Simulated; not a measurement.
# Sr3N: a trial structure relaxed, part 3 of 3

Where does Sr3N go from the start given, anti-AlF3 type (R-3c, No. 167)?

DFT PBE, scalar-relativistic, plane waves, PAW.

### Step 4. Full relaxation (candidate A)

input.yaml reads:

```yaml
crystal:
  lattice:
    - [3.489106432, 2.0144365378, 6.344962047]
    - [-3.489106432, 2.0144365378, 6.344962047]
    - [0.0, -4.0288730755, 6.344962047]
  atoms:
    - { symbol: Sr, position: [0.6352025221, 0.8647974779, 0.25] }
    - { symbol: Sr, position: [0.25, 0.6352025221, 0.8647974779] }
    - { symbol: Sr, position: [0.8647974779, 0.25, 0.6352025221] }
    - { symbol: Sr, position: [0.3647974779, 0.1352025221, 0.75] }
    - { symbol: Sr, position: [0.75, 0.3647974779, 0.1352025221] }
    - { symbol: Sr, position: [0.1352025221, 0.75, 0.3647974779] }
    - { symbol: "N", position: [0.0, 0.0, 0.0] }
    - { symbol: "N", position: [0.5, 0.5, 0.5] }
basis:
  ecutwfc: 420
kpoints:
  mp_grid: { grid: [6, 6, 6] }
hamiltonian:
  xc: pbe
scf:
  occupations: { method: gaussian, width: 0.1 }
output:
  forces: true
  stress: true
  eigenvalues: true
relax:
  adjacent_minimum: "off"
  f_tol: 0.01
  max_steps: 80
  cell: { stress_tol: 0.05 }
```

On the command line:

```bash
> dft run input.yaml --threads 1 --pin off --max-ram 2560MiB --backend cpu --events-out ev --progress --plain --runs-dir out
```

Standard output:

```text
Warning: RAYON_NUM_THREADS=1 ignored (pool sized by the plan → 1); use --threads N
Engine: dft, aarch64-unknown-linux-gnu
Pseudopotentials: kind: paw
Pseudopotential: Sr, paw, valence charge 10, recommended cutoff 420 eV (normal), Sr.paw
Pseudopotential: N, paw, valence charge 5, recommended cutoff 420 eV (normal), N.paw
Functional definition: PBE
  parameter kappa = 0.804
  parameter beta = 0.06672455060314922
  exchange = pbe_x(kappa = kappa, mu = beta*pi^2/3)
  correlation = pbe_c(beta = beta)
Crystal: 8 atoms, lattice volume = 267.577 Å³
Basis set: ecut = 420 eV, 5259 PW (Γ), exchange–correlation on 108×108×108 points (8 copies of the dense FFT grid, shifted against one another)
Bands: 43, of which v1, the nominal top of the filled ones, is band 35 counted from 1 (34 counted from 0)
Symmetry: 12 space group operations
Space group: R-3c (ITA 167), of the structure as read, at distance tolerance 6.4e-5 Å
k-points: 32 of 216
Non-local potential: Sr, projectors of the file, l = 0: 3, l = 1: 2, l = 2: 2
Non-local potential: N, projectors of the file, l = 0: 2, l = 1: 2, l = 2: 1
PAW form: soft (Blöchl's): semilocal exchange-correlation on the pseudo side does not see the compensation charge
PAW one-centre angular grid: Sr, 110 points (default); XC on 64 Gauss nodes
PAW one-centre angular grid: N, 110 points (default); XC on 64 Gauss nodes
Initial density: superposition of atomic densities (neutral atoms: chi_scale 0, normalization atom), corrected by the library's trained network
Initial wavefunctions: pseudopotential atomic-orbital guess
Functional: x = pbe(κ = 0.804, μ = 0.2195149727645171), c = pbe(β = 0.06672455060314922)
SCF iter   1: F=—  HF=-22035.488755 eV  |F-HF|=—  |Δ(HF+E_count)|=         —  Δρ=1.82e-3  dr2=1.46e-2  ethr=1.77e-3  ⟨swp⟩=12.8  Hψ=8307  notcnv=0
preconditioner: auto → Kerker (q_TF=auto, 2.182 Å⁻¹)  [metal: Δε(μ)=0.010 eV  Ē_g=2.687 eV  σ=0.100 eV  W_gap=0.06  n_scr=58 (ndim 8)  ℏωp=9.6 eV  f_vac=0.000  D(μ)=6.15/eV (n_scr^D=34)]
SCF iter   2: F=—  HF=-22035.484894 eV  |F-HF|=—  |Δ(HF+E_count)|=   3.86e-3  Δρ=1.23e-3  dr2=7.42e-3  ethr=2.08e-5  ⟨swp⟩=2.2  Hψ=2535  notcnv=0
SCF iter   3: F=—  HF=-22035.486339 eV  |F-HF|=—  |Δ(HF+E_count)|=   1.44e-3  Δρ=1.08e-3  dr2=4.44e-3  ethr=1.06e-5  ⟨swp⟩=2.0  Hψ=1673  notcnv=0
SCF iter   4: F=—  HF=-22035.485649 eV  |F-HF|=—  |Δ(HF+E_count)|=   6.89e-4  Δρ=2.56e-4  dr2=2.65e-4  ethr=6.35e-6  ⟨swp⟩=2.0  Hψ=1660  notcnv=0
SCF iter   5: F=—  HF=-22035.485702 eV  |F-HF|=—  |Δ(HF+E_count)|=   5.23e-5  Δρ=8.73e-5  dr2=3.66e-5  ethr=3.78e-7  ⟨swp⟩=2.0  Hψ=1533  notcnv=0
SCF iter   6: F=—  HF=-22035.485510 eV  |F-HF|=—  |Δ(HF+E_count)|=   1.91e-4  Δρ=2.87e-5  dr2=3.85e-6  ethr=5.23e-8  ⟨swp⟩=3.0  Hψ=2421  notcnv=0
SCF iter   7: F=—  HF=-22035.485510 eV  |F-HF|=—  |Δ(HF+E_count)|=   4.77e-7  Δρ=7.28e-6  dr2=2.70e-7  ethr=5.49e-9  ⟨swp⟩=2.0  Hψ=1583  notcnv=0
SCF iter   8: F=-22035.485510 eV  HF=-22035.485510 eV  |F-HF|=7.62e-9  |Δ(HF+E_count)|=   2.10e-8  Δρ=3.39e-6  dr2=3.32e-8  ethr=1.43e-10  ⟨swp⟩=11.4  Hψ=7060  notcnv=0
SCF 1 converged in 8 iterations: F = -22035.485510 eV  dr2 = 3.32e-8
relax step   1: F+E_penalty+E_count = -22035.48550969 eV  Δ(F+E_penalty+E_count) = +0.000e0 eV  max|allowed force component| = 9.625e-3 eV/Å  Δτ_max = 0.0000 Å  P = +0.148 GPa  Ω = 267.577 Å³  (8 SCF iters, dr2 threshold 1.00e-7 eV, accepted)
Crystal: 8 atoms, lattice volume = 271.621 Å³
Basis set: ecut = 420 eV, 5307 PW (Γ), exchange–correlation on 108×108×108 points (8 copies of the dense FFT grid, shifted against one another)
Initial density: handed on by an earlier stage of this run
Initial wavefunctions: those handed on with the density
iter 1 solved again at ethr=1.30e-5 eV; its pass at ethr=3.10e-3 eV (dr2=9.07e-3 eV) is discarded
SCF iter   1: F=—  HF=-22035.482657 eV  |F-HF|=—  |Δ(HF+E_count)|=         —  Δρ=1.53e-3  dr2=7.75e-3  ethr=1.30e-5  ⟨swp⟩=2.3  Hψ=7507  notcnv=0
preconditioner: auto → Kerker (q_TF=auto, 2.176 Å⁻¹)  [metal: Δε(μ)=0.017 eV  Ē_g=2.692 eV  σ=0.100 eV  W_gap=0.10  n_scr=58 (ndim 8)  ℏωp=9.6 eV  f_vac=0.000  D(μ)=6.18/eV (n_scr^D=34)]
SCF iter   2: F=—  HF=-22035.481605 eV  |F-HF|=—  |Δ(HF+E_count)|=   1.05e-3  Δρ=8.73e-4  dr2=2.23e-3  ethr=1.11e-5  ⟨swp⟩=2.0  Hψ=1615  notcnv=0
SCF iter   3: F=—  HF=-22035.481259 eV  |F-HF|=—  |Δ(HF+E_count)|=   3.46e-4  Δρ=4.82e-4  dr2=1.04e-3  ethr=3.18e-6  ⟨swp⟩=2.0  Hψ=1716  notcnv=0
SCF iter   4: F=—  HF=-22035.481109 eV  |F-HF|=—  |Δ(HF+E_count)|=   1.50e-4  Δρ=1.29e-4  dr2=4.97e-5  ethr=1.49e-6  ⟨swp⟩=3.0  Hψ=2330  notcnv=0
SCF iter   5: F=—  HF=-22035.480916 eV  |F-HF|=—  |Δ(HF+E_count)|=   1.92e-4  Δρ=4.41e-5  dr2=8.36e-6  ethr=7.10e-8  ⟨swp⟩=2.9  Hψ=2579  notcnv=0
SCF iter   6: F=—  HF=-22035.480915 eV  |F-HF|=—  |Δ(HF+E_count)|=   1.56e-6  Δρ=1.29e-5  dr2=1.08e-6  ethr=1.19e-8  ⟨swp⟩=2.0  Hψ=2278  notcnv=0
SCF iter   7: F=-22035.480915 eV  HF=-22035.480915 eV  |F-HF|=2.01e-8  |Δ(HF+E_count)|=   6.48e-8  Δρ=3.90e-6  dr2=9.30e-8  ethr=1.77e-10  ⟨swp⟩=6.2  Hψ=6652  notcnv=0
SCF 2 converged in 7 iterations: F = -22035.480915 eV  dr2 = 9.30e-8
relax step   2: F+E_penalty+E_count = -22035.48091485 eV  Δ(F+E_penalty+E_count) = +4.595e-3 eV  max|allowed force component| = 3.360e-2 eV/Å  Δτ_max = 0.0359 Å  P = -0.108 GPa  Ω = 271.621 Å³  energy of the carried Pulay correction = -1.733e-3 eV  (7 SCF iters, dr2 threshold 1.24e-7 eV, rejected (line search))
Crystal: 8 atoms, lattice volume = 269.555 Å³
Basis set: ecut = 420 eV, 5289 PW (Γ), exchange–correlation on 108×108×108 points (8 copies of the dense FFT grid, shifted against one another)
iter 1 solved again at ethr=4.01e-6 eV; its pass at ethr=3.10e-3 eV (dr2=2.81e-3 eV) is discarded
SCF iter   1: F=—  HF=-22035.486926 eV  |F-HF|=—  |Δ(HF+E_count)|=         —  Δρ=1.08e-3  dr2=4.20e-3  ethr=4.01e-6  ⟨swp⟩=3.7  Hψ=8253  notcnv=0
eigensolver tolerance schedule calibrated: the retry pair's looser diagonalisation under-reported the residual by θ = 0.33 (0.11/decade); ethr = c·dr2/N_el runs at the constant in force after the calibration composes with the one it found (an armed cap, an earlier calibration), c = 7.6e-2
preconditioner: auto → Kerker (q_TF=auto, 2.179 Å⁻¹)  [metal: Δε(μ)=0.010 eV  Ē_g=2.666 eV  σ=0.100 eV  W_gap=0.06  n_scr=58 (ndim 8)  ℏωp=9.6 eV  f_vac=0.000  D(μ)=6.16/eV (n_scr^D=34)]
SCF iter   2: F=—  HF=-22035.486329 eV  |F-HF|=—  |Δ(HF+E_count)|=   5.97e-4  Δρ=6.07e-4  dr2=1.03e-3  ethr=4.01e-6  ⟨swp⟩=2.0  Hψ=1719  notcnv=0
SCF iter   3: F=—  HF=-22035.486160 eV  |F-HF|=—  |Δ(HF+E_count)|=   1.69e-4  Δρ=3.23e-4  dr2=4.72e-4  ethr=1.12e-6  ⟨swp⟩=2.0  Hψ=1719  notcnv=0
SCF iter   4: F=—  HF=-22035.486067 eV  |F-HF|=—  |Δ(HF+E_count)|=   9.27e-5  Δρ=8.05e-5  dr2=2.20e-5  ethr=5.14e-7  ⟨swp⟩=2.1  Hψ=2298  notcnv=0
SCF iter   5: F=—  HF=-22035.486067 eV  |F-HF|=—  |Δ(HF+E_count)|=   2.16e-7  Δρ=2.26e-5  dr2=2.32e-6  ethr=2.39e-8  ⟨swp⟩=2.9  Hψ=2575  notcnv=0
SCF iter   6: F=—  HF=-22035.485872 eV  |F-HF|=—  |Δ(HF+E_count)|=   1.94e-4  Δρ=8.14e-6  dr2=3.41e-7  ethr=2.53e-9  ⟨swp⟩=2.0  Hψ=2304  notcnv=0
SCF iter   7: F=—  HF=-22035.485872 eV  |F-HF|=—  |Δ(HF+E_count)|=   6.04e-8  Δρ=2.28e-6  dr2=2.86e-8  ethr=3.71e-10  ⟨swp⟩=3.0  Hψ=2676  notcnv=0
SCF iter   8: F=—  HF=-22035.485872 eV  |F-HF|=—  |Δ(HF+E_count)|=   3.77e-9  Δρ=6.19e-7  dr2=1.73e-9  ethr=3.11e-11  ⟨swp⟩=3.0  Hψ=2614  notcnv=0
SCF iter   9: F=-22035.485872 eV  HF=-22035.485872 eV  |F-HF|=3.64e-12  |Δ(HF+E_count)|=  7.60e-10  Δρ=1.26e-7  dr2=7.62e-11  ethr=1.00e-12  ⟨swp⟩=4.4  Hψ=6527  notcnv=0
SCF 3 converged in 9 iterations: F = -22035.485872 eV  dr2 = 7.62e-11
relax step   3: F+E_penalty+E_count = -22035.48587238 eV  Δ(F+E_penalty+E_count) = -3.627e-4 eV  max|allowed force component| = 1.434e-4 eV/Å  Δτ_max = 0.0121 Å  P = -0.007 GPa  Ω = 269.555 Å³  energy of the carried Pulay correction = -8.507e-4 eV  (9 SCF iters, accepted)
Initial wavefunctions: pseudopotential atomic-orbital guess (no wavefunctions were taken with the density)
iter 1 solved again at ethr=5.25e-7 eV; its pass at ethr=3.10e-3 eV (dr2=3.67e-4 eV) is discarded
SCF iter   1: F=—  HF=-22035.486982 eV  |F-HF|=—  |Δ(HF+E_count)|=         —  Δρ=1.68e-5  dr2=1.86e-7  ethr=5.25e-7  ⟨swp⟩=4.4  Hψ=12080  notcnv=0
eigensolver tolerance schedule: the retry pair's looser diagonalisation over-reported the residual by 1973.33 of it (diagonalisation noise at 0.50 of the residual, at the tolerance the schedule requests for it); recorded, not acted on — ethr = c·dr2/N_el stays at c = 1.0e-1
preconditioner: auto → Kerker (q_TF=auto, 2.179 Å⁻¹)  [metal: Δε(μ)=0.013 eV  Ē_g=2.677 eV  σ=0.100 eV  W_gap=0.07  n_scr=58 (ndim 8)  ℏωp=9.6 eV  f_vac=0.000  D(μ)=6.16/eV (n_scr^D=34)]
SCF iter   2: F=—  HF=-22035.486783 eV  |F-HF|=—  |Δ(HF+E_count)|=   1.99e-4  Δρ=8.97e-6  dr2=1.02e-7  ethr=2.66e-10  ⟨swp⟩=3.4  Hψ=3159  notcnv=0
SCF iter   3: F=—  HF=-22035.486783 eV  |F-HF|=—  |Δ(HF+E_count)|=   7.89e-8  Δρ=4.93e-6  dr2=7.97e-9  ethr=1.46e-10  ⟨swp⟩=2.0  Hψ=1701  notcnv=0
SCF iter   4: F=—  HF=-22035.486783 eV  |F-HF|=—  |Δ(HF+E_count)|=   4.86e-8  Δρ=9.75e-7  dr2=3.13e-10  ethr=1.14e-11  ⟨swp⟩=2.0  Hψ=1797  notcnv=0
SCF iter   5: F=-22035.486783 eV  HF=-22035.486783 eV  |F-HF|=1.09e-11  |Δ(HF+E_count)|=   2.10e-9  Δρ=2.07e-7  dr2=5.56e-11  ethr=1.00e-12  ⟨swp⟩=8.4  Hψ=6155  notcnv=0
SCF 4 converged in 5 iterations: F = -22035.486783 eV  dr2 = 5.56e-11
relax step   4: F+E_penalty+E_count = -22035.48678339 eV  Δ(F+E_penalty+E_count) = -9.110e-4 eV  max|allowed force component| = 1.591e-4 eV/Å  Δτ_max = 0.0000 Å  P = -0.002 GPa  Ω = 269.555 Å³  stress off target by 1.06e-2 GPa  SCF on the basis re-selected at this cell (its energy is not comparable with the rows above)  (5 SCF iters)
basis re-selected at this cell: Δ(F+E_penalty+E_count) = -9.110e-4 eV, ΔP = +0.005 GPa vs the last step (what re-selecting the basis moved, of the pressure what is left beyond the Pulay correction that the steps carried, after the strain that the cell walked since its last selection, with what the two solves' SCF thresholds leave and, on support functions, any second-order correction that the steps lacked; it is no measure of the basis error at this ecutwfc). This SCF's stress stands 1.06e-2 GPa from its target on what of the cell is left free (relax.cell.stress_tol is 5.00e-2 GPa) and its largest allowed force component is 1.59e-4 eV/Å (relax.f_tol is 1.00e-2 eV/Å): within both
SCF converged after 5 iterations
Free energy (F): -22035.486783 eV
Harris-Foulkes:  -22035.486783 eV  (|F-HF|=1.09e-11)
Internal energy: -22035.456000 eV  (E = F + TS)
E sigma→0 (E₀):  -22035.471392 eV
Entropy (-TS):   -0.030783 eV (-3.848 meV/atom)
Fermi energy:    6.861961 eV
--- Per-component energies (eV) ---
  E_band       = -667.535115
  E_kinetic    = 1719.125073
  E_local      = -4961.666120  (includes V_loc(G=0)·N_el)
  E_nonlocal   = 1305.379454
  E_hartree    = 1334.286464
  E_xc         = -1155.903579
  E_vxc        = -1119.370458  (∫ρ·V_xc dr)
  E_paw        = -16420.539595  (= ΣΔE_a)
  E_vpaw       = -279.576263  (= ΣTr[D̂ρ^β])
  E_aug_tail   = 0.000169  (compensation charges beyond the density's cutoff)
  E_ewald      = -3856.137865
  E_smearing   = -0.030783  (= −TS)
  E_closure    = -0.000000  (closes the sum)
  Σ components = -22035.486783   (vs F -22035.486783, Δ=0.00e0)
--- Forces (eV/Å), atoms counted from 1 ---
  atom   1  Sr     0.00015906     0.00000000     0.00000000
  atom   2  Sr    -0.00007953     0.00013775    -0.00000000
  atom   3  Sr    -0.00007953    -0.00013775     0.00000000
  atom   4  Sr    -0.00015906    -0.00000000    -0.00000000
  atom   5  Sr     0.00007953    -0.00013775     0.00000000
  atom   6  Sr     0.00007953     0.00013775    -0.00000000
  atom   7  N      0.00000000     0.00000000    -0.00000000
  atom   8  N      0.00000000     0.00000000    -0.00000000
  max |Σ_I F_I| component: 8.24e-18 eV/Å
--- Stress (GPa, compression-positive) ---
        0.002744       0.000000       0.000000
        0.000000       0.002744      -0.000000
        0.000000      -0.000000      -0.010585
  P = ⅓ Tr σ = -0.0017 GPa (-0.017 kbar)
--- Band table (eV; the first three rows and the last of 32) ---
  k-point 0: bands = ["-28.9322", "-28.8869", "-28.8761", "-28.8761", "-28.8628", "-28.8628", "-11.3258", "-11.2527", "-11.1897", "-11.1897", "-11.1554", "-11.1197", "-11.1197", "-11.0042", "-10.9724", "-10.9724", "-10.9502", "-10.8796", "-10.8796", "-10.6756", "-10.6756", "-10.6750", "-10.6017", "-10.6017", "-5.4064", "-4.6797", "3.9110", "4.1883", "4.3147", "4.3147", "5.4881", "5.5922", "5.5922", "6.4700", "7.3583", "7.3583", "7.5950", "7.5950", "7.6416", "8.1033", "8.1358", "8.5952", "8.5952"]
  k-point 1: bands = ["-28.9285", "-28.8861", "-28.8790", "-28.8754", "-28.8642", "-28.8638", "-11.3117", "-11.2413", "-11.2146", "-11.1866", "-11.1338", "-11.1019", "-11.0812", "-11.0075", "-10.9970", "-10.9689", "-10.9468", "-10.8859", "-10.8843", "-10.7116", "-10.6771", "-10.6751", "-10.6133", "-10.6121", "-5.3551", "-4.7270", "3.9412", "4.2806", "4.3621", "4.4847", "5.3901", "5.4460", "5.5534", "6.3740", "7.2168", "7.3420", "7.4678", "7.5551", "7.6289", "8.2886", "8.3092", "8.4595", "8.4826"]
  k-point 2: bands = ["-28.9183", "-28.8914", "-28.8794", "-28.8734", "-28.8681", "-28.8664", "-11.2803", "-11.2299", "-11.2005", "-11.1587", "-11.1498", "-11.0559", "-11.0441", "-11.0243", "-10.9808", "-10.9690", "-10.9552", "-10.9019", "-10.8984", "-10.7949", "-10.6773", "-10.6719", "-10.6413", "-10.6362", "-5.2178", "-4.8567", "4.1103", "4.4687", "4.5156", "4.7811", "5.0872", "5.1300", "5.5713", "6.2089", "7.0604", "7.1518", "7.2339", "7.4201", "7.7497", "7.9921", "8.2423", "8.4219", "8.7819"]
  k-point 31: bands = ["-28.9096", "-28.9096", "-28.8694", "-28.8694", "-28.8694", "-28.8694", "-11.2326", "-11.2326", "-11.1205", "-11.1205", "-11.1205", "-11.1205", "-11.0388", "-11.0388", "-10.9427", "-10.9427", "-10.9427", "-10.9427", "-10.9272", "-10.9272", "-10.6599", "-10.6599", "-10.6599", "-10.6599", "-5.0324", "-5.0324", "4.2990", "4.2990", "4.9034", "4.9034", "4.9034", "4.9034", "5.8255", "5.8255", "7.2486", "7.2486", "7.3976", "7.3976", "7.3976", "7.3976", "8.9232", "8.9232", "9.0094"]
--- Relaxed structure (3 steps of the walk, 2 accepted, 1 SCFs on fresh bases) ---
  F+E_penalty+E_count = -22035.48678339 eV   max|allowed force component| = 1.591e-4 eV/Å   (the final SCF, on the basis selected at the relaxed cell)
  cell:  # Å, volume = 269.5546 Å³
    - [3.497810419042094, 2.0194617870249374, 6.360094795455762]
    - [-3.497810419042094, 2.0194617870249374, 6.360094795455762]
    - [8.880741559911489e-35, -4.038923573999755, 6.360094795471676]
  atoms:
    - { symbol: Sr, position: [0.6369354678592988, 0.8630645321407018, 0.25000000000000017] }
    - { symbol: Sr, position: [0.25000000000000017, 0.6369354678592987, 0.8630645321407017] }
    - { symbol: Sr, position: [0.8630645321407016, 0.2500000000000002, 0.6369354678592986] }
    - { symbol: Sr, position: [0.3630645321407016, 0.1369354678592985, 0.75] }
    - { symbol: Sr, position: [0.75, 0.3630645321407016, 0.13693546785929844] }
    - { symbol: Sr, position: [0.13693546785929867, 0.75, 0.36306453214070156] }
    - { symbol: N, position: [2.034411273692737e-20, 5.1418033627858367e-20, -7.176214636454402e-20] }
    - { symbol: N, position: [0.5000000000000001, 0.5000000000000001, 0.5] }
```

It took 100 s on 1 thread of Arm Neoverse V1, shared host; peak memory 0.62 GiB.

The steps of the relaxation:

```
step  E - E(step 1) (eV/cell)  largest force component (eV/Å)  pressure (GPa)  volume (Å³)
   1                   0.0000                          0.0096            0.15       267.58
   2                   0.0046                          0.0336           -0.11       271.62
   3                  -0.0004                          0.0001           -0.01       269.55
   4                  -0.0013                          0.0002            0.00       269.55
```

Step 1 is the start. Step 4 repeats the geometry before it on a plane-wave basis chosen anew for that cell, so its energy need not be comparable with the rows above. Step 2 was tried and not accepted.

Lengths and angles in the start's conventional setting:

|  | before | after | change |
| --- | --- | --- | --- |
| a (Å) | 6.978 | 6.996 | +0.2 % |
| b (Å) | 6.978 | 6.996 | +0.2 % |
| c (Å) | 19.035 | 19.080 | +0.2 % |
| volume (Å³/atom) | 33.45 | 33.69 | +0.7 % |
| shortest distance (Å) | 2.686 | 2.689 | +0.1 % |
| space group (0.01 Å) | R-3c | R-3c | same |

Forces and stress were held to the start's 12 operations: a distortion of lower symmetry was not tested.

### Step 5. What came out

What follows sums up all 3 parts.

Formation energies count from the elements, computed with the same settings in runs not shown here.

Rows marked E are candidates relaxed earlier by the same steps.

```
candidate                                 start  space group at the end  atoms  volume (Å³/atom)  energy above the lowest (meV/atom)  gap on the mesh (eV)  formation energy (eV/atom)
        A        anti-AlF3 type (R-3c, No. 167)                    R-3c      8             33.69                                 0.0                  0.00                      -0.265
       E1  TiAl3 (D0_22) type (I4/mmm, No. 139)                  I4/mmm      4             30.32                              1116.7                  0.00                      +0.852
```

**Reading.** The lowest is A, in R-3c; E1 follows 1117 meV/atom higher. The ranking holds among these candidates alone. With -0.26 eV/atom the lowest lies under the elements, which doesn't yet make it stable against other compounds of them. The final runs have no spin polarisation, so no magnetic state was tried and one may lie lower.
